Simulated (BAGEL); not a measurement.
# C2H3FOSi (SMILES F[SiH]1C=CO1) at HF/def2-SVP (density fitting with qzvpp-jkfit)

What is the vertical singlet–triplet gap of C2H3FOSi at HF/def2-SVP (density fitting with qzvpp-jkfit)? 

The calculation is run with BAGEL 1.2.2.

## 1. The system as given

C2H3FOSi has 8 atoms, charge 0, and is taken as a singlet. As SMILES, `F[SiH]1C=CO1`. Geometry: relaxed at PBE0-D4/def2-TZVP.

Bond lengths: F1–Si2 1.584 Å, Si2–C3 1.818 Å, C3–C4 1.344 Å, Si2–O5 1.700 Å, C4–O5 1.385 Å, Si2–H6 1.475 Å, C3–H7 1.076 Å, C4–H8 1.087 Å. Some angles: F1–Si2–C3 121.1°, F1–Si2–O5 112.5°, C3–Si2–O5 79.6°, Si2–C3–C4 82.7°, C3–C4–O5 111.3°, Si2–O5–C4 86.1°, F1–Si2–H6 106.6°, C3–Si2–H6 121.6°, O5–Si2–H6 112.6°, Si2–C3–H7 148.1°.

## 2. A single-point energy at HF/def2-SVP (density fitting with qzvpp-jkfit)

Input file input.json:

```json
{ "bagel": [

{
  "title": "molecule",
  "basis": "svp",
  "df_basis": "qzvpp-jkfit",
  "angstrom": true,
  "geometry": [
    { "atom": "F", "xyz": [   -1.631300,    1.279000,    1.085500 ] },
    { "atom": "Si", "xyz": [   -0.441700,    0.896500,    0.111400 ] },
    { "atom": "C", "xyz": [    0.771800,   -0.378900,    0.565700 ] },
    { "atom": "C", "xyz": [    0.210300,   -1.035800,   -0.463100 ] },
    { "atom": "O", "xyz": [   -0.866200,   -0.335000,   -0.980200 ] },
    { "atom": "H", "xyz": [   -0.036800,    2.141800,   -0.566900 ] },
    { "atom": "H", "xyz": [    1.632000,   -0.653600,    1.150700 ] },
    { "atom": "H", "xyz": [    0.453900,   -1.971300,   -0.959100 ] }
  ]
},
{
  "title": "hf"
},
{
  "title": "print",
  "file": "orbitals.molden",
  "orbitals": true
}

]}
```

Command:

```sh
$ BAGEL_NUM_THREADS=1 BAGEL input.json > input.out
```

Log:

```text
* using 1 threads per process

  ===============================================================
  ===============================================================

  *** Geometry ***

  { "atom" : "F", "xyz" : [     -3.082710,      2.416960,      2.051298 ] },
  { "atom" : "Si", "xyz" : [     -0.834692,      1.694139,      0.210515 ] },
  { "atom" : "C", "xyz" : [      1.458491,     -0.716017,      1.069018 ] },
  { "atom" : "C", "xyz" : [      0.397409,     -1.957378,     -0.875132 ] },
  { "atom" : "O", "xyz" : [     -1.636881,     -0.633058,     -1.852310 ] },
  { "atom" : "H", "xyz" : [     -0.069542,      4.047415,     -1.071286 ] },
  { "atom" : "H", "xyz" : [      3.084033,     -1.235125,      2.174508 ] },
  { "atom" : "H", "xyz" : [      0.857747,     -3.725217,     -1.812436 ] },

  Number of auxiliary basis functions:      486

  Since a DF basis is specified, we compute 2- and 3-index integrals:
    o Being stored without compression. Storage requirement is 0.031 GB

  Number of basis functions:       89
  Number of electrons      :       46

    * METHOD: MOLECULE                             0.20

  *** RHF ***

  === Nuclear Repulsion ===
   228.8301131195

      * DIIS with orbital gradients will be used.

  === RHF iteration (svp) ===
      0       -540.23301009          0.01847728           0.08
      1       -540.39717327          0.01122431           0.07
      2       -540.46640168          0.00161145           0.07
      3       -540.46810732          0.00063094           0.07
      4       -540.46837147          0.00012758           0.07
      5       -540.46838321          0.00004191           0.07
      6       -540.46838531          0.00002059           0.07
      7       -540.46838588          0.00000526           0.07
      8       -540.46838591          0.00000268           0.07
      9       -540.46838592          0.00000095           0.07
     10       -540.46838592          0.00000053           0.07
     11       -540.46838592          0.00000019           0.07
     12       -540.46838592          0.00000009           0.07
     13       -540.46838592          0.00000003           0.07
     14       -540.46838592          0.00000001           0.07
     15       -540.46838592          0.00000001           0.07
    * SCF iteration converged.

    * Permanent dipole moment:
           (   -0.915215,     0.170622,     0.017441) a.u.

    * METHOD: HF                                   1.34

    * METHOD: PRINT                                0.01

  ===============================================================
```

Run time: 1.8 s. Hardware: 1 thread of Arm Neoverse V2, shared host; peak memory 0.13 GiB.

## 3. The triplet, same level

Input file job.json:

```json
{ "bagel" : [

{
  "title" : "molecule",
  "basis" : "svp",
  "df_basis" : "qzvpp-jkfit",
  "angstrom" : true,
  "geometry" : [
    { "atom" : "F", "xyz" : [   -1.631300,    1.279000,    1.085500 ] },
    { "atom" : "Si", "xyz" : [   -0.441700,    0.896500,    0.111400 ] },
    { "atom" : "C", "xyz" : [    0.771800,   -0.378900,    0.565700 ] },
    { "atom" : "C", "xyz" : [    0.210300,   -1.035800,   -0.463100 ] },
    { "atom" : "O", "xyz" : [   -0.866200,   -0.335000,   -0.980200 ] },
    { "atom" : "H", "xyz" : [   -0.036800,    2.141800,   -0.566900 ] },
    { "atom" : "H", "xyz" : [    1.632000,   -0.653600,    1.150700 ] },
    { "atom" : "H", "xyz" : [    0.453900,   -1.971300,   -0.959100 ] }
  ]
},
{ "title" : "uhf", "nopen" : 2 },
{ "title" : "print", "file" : "orbitals.molden", "orbitals" : true }

]}
```

Command:

```sh
$ BAGEL_NUM_THREADS=1 BAGEL job.json > job.out
```

Log:

```text
* using 1 threads per process

  ===============================================================
  ===============================================================

  *** Geometry ***

  { "atom" : "F", "xyz" : [     -3.082710,      2.416960,      2.051298 ] },
  { "atom" : "Si", "xyz" : [     -0.834692,      1.694139,      0.210515 ] },
  { "atom" : "C", "xyz" : [      1.458491,     -0.716017,      1.069018 ] },
  { "atom" : "C", "xyz" : [      0.397409,     -1.957378,     -0.875132 ] },
  { "atom" : "O", "xyz" : [     -1.636881,     -0.633058,     -1.852310 ] },
  { "atom" : "H", "xyz" : [     -0.069542,      4.047415,     -1.071286 ] },
  { "atom" : "H", "xyz" : [      3.084033,     -1.235125,      2.174508 ] },
  { "atom" : "H", "xyz" : [      0.857747,     -3.725217,     -1.812436 ] },

  Number of auxiliary basis functions:      486

  Since a DF basis is specified, we compute 2- and 3-index integrals:
    o Being stored without compression. Storage requirement is 0.031 GB

  Number of basis functions:       89
  Number of electrons      :       46

    * METHOD: MOLECULE                             0.20

  *** Open-shell HF ***

  === Nuclear Repulsion ===
   228.8301131195

      * DIIS with orbital gradients will be used.

  === UHF iteration (svp) ===
      0       -540.10614941          0.03553565           0.15
      1       -540.27157834          0.02194890           0.15
      2       -540.31600971          0.01383180           0.15
      3       -540.34420810          0.00158508           0.15
      4       -540.34539169          0.00086772           0.15
      5       -540.34600853          0.00048881           0.15
      6       -540.34633383          0.00030061           0.15
      7       -540.34645954          0.00014930           0.15
      8       -540.34648789          0.00005285           0.15
      9       -540.34649171          0.00003173           0.15
     10       -540.34649268          0.00001604           0.15
     11       -540.34649313          0.00000588           0.15
     12       -540.34649317          0.00000273           0.15
     13       -540.34649319          0.00000154           0.15
     14       -540.34649320          0.00000081           0.15
     15       -540.34649320          0.00000046           0.15
     16       -540.34649320          0.00000027           0.15
     17       -540.34649320          0.00000016           0.14
     18       -540.34649320          0.00000006           0.14
     19       -540.34649320          0.00000004           0.14
     20       -540.34649320          0.00000002           0.14
     21       -540.34649320          0.00000001           0.14
    * SCF iteration converged.

    * S^2 (UHF) is 2.0233

    * Permanent dipole moment:
           (   -0.985869,    -0.002914,    -0.221405) a.u.

    * METHOD: UHF                                  3.40

    * METHOD: PRINT                                0.01

  ===============================================================
```

It took 3.9 s on 1 thread of Arm Neoverse V2, shared host; peak memory 0.13 GiB.

## 4. Outcome

Level: HF/def2-SVP (density fitting with qzvpp-jkfit).

| quantity | value |
| --- | --- |
| singlet: total energy | -540.46839 Eh |
| singlet: dipole moment | 2.37 D |
| singlet: HOMO energy | -10.16 eV |
| singlet: LUMO energy | 3.55 eV |
| singlet: HOMO–LUMO gap | 13.72 eV |
| triplet: total energy | -540.34649 Eh |
| triplet: dipole moment | 2.57 D |
| triplet: ⟨S²⟩ | 2.023 |
| vertical energy of the triplet above the singlet | 3.317 eV |

In words: At this shape the triplet lies 3.32 eV (320 kJ/mol) above the singlet.
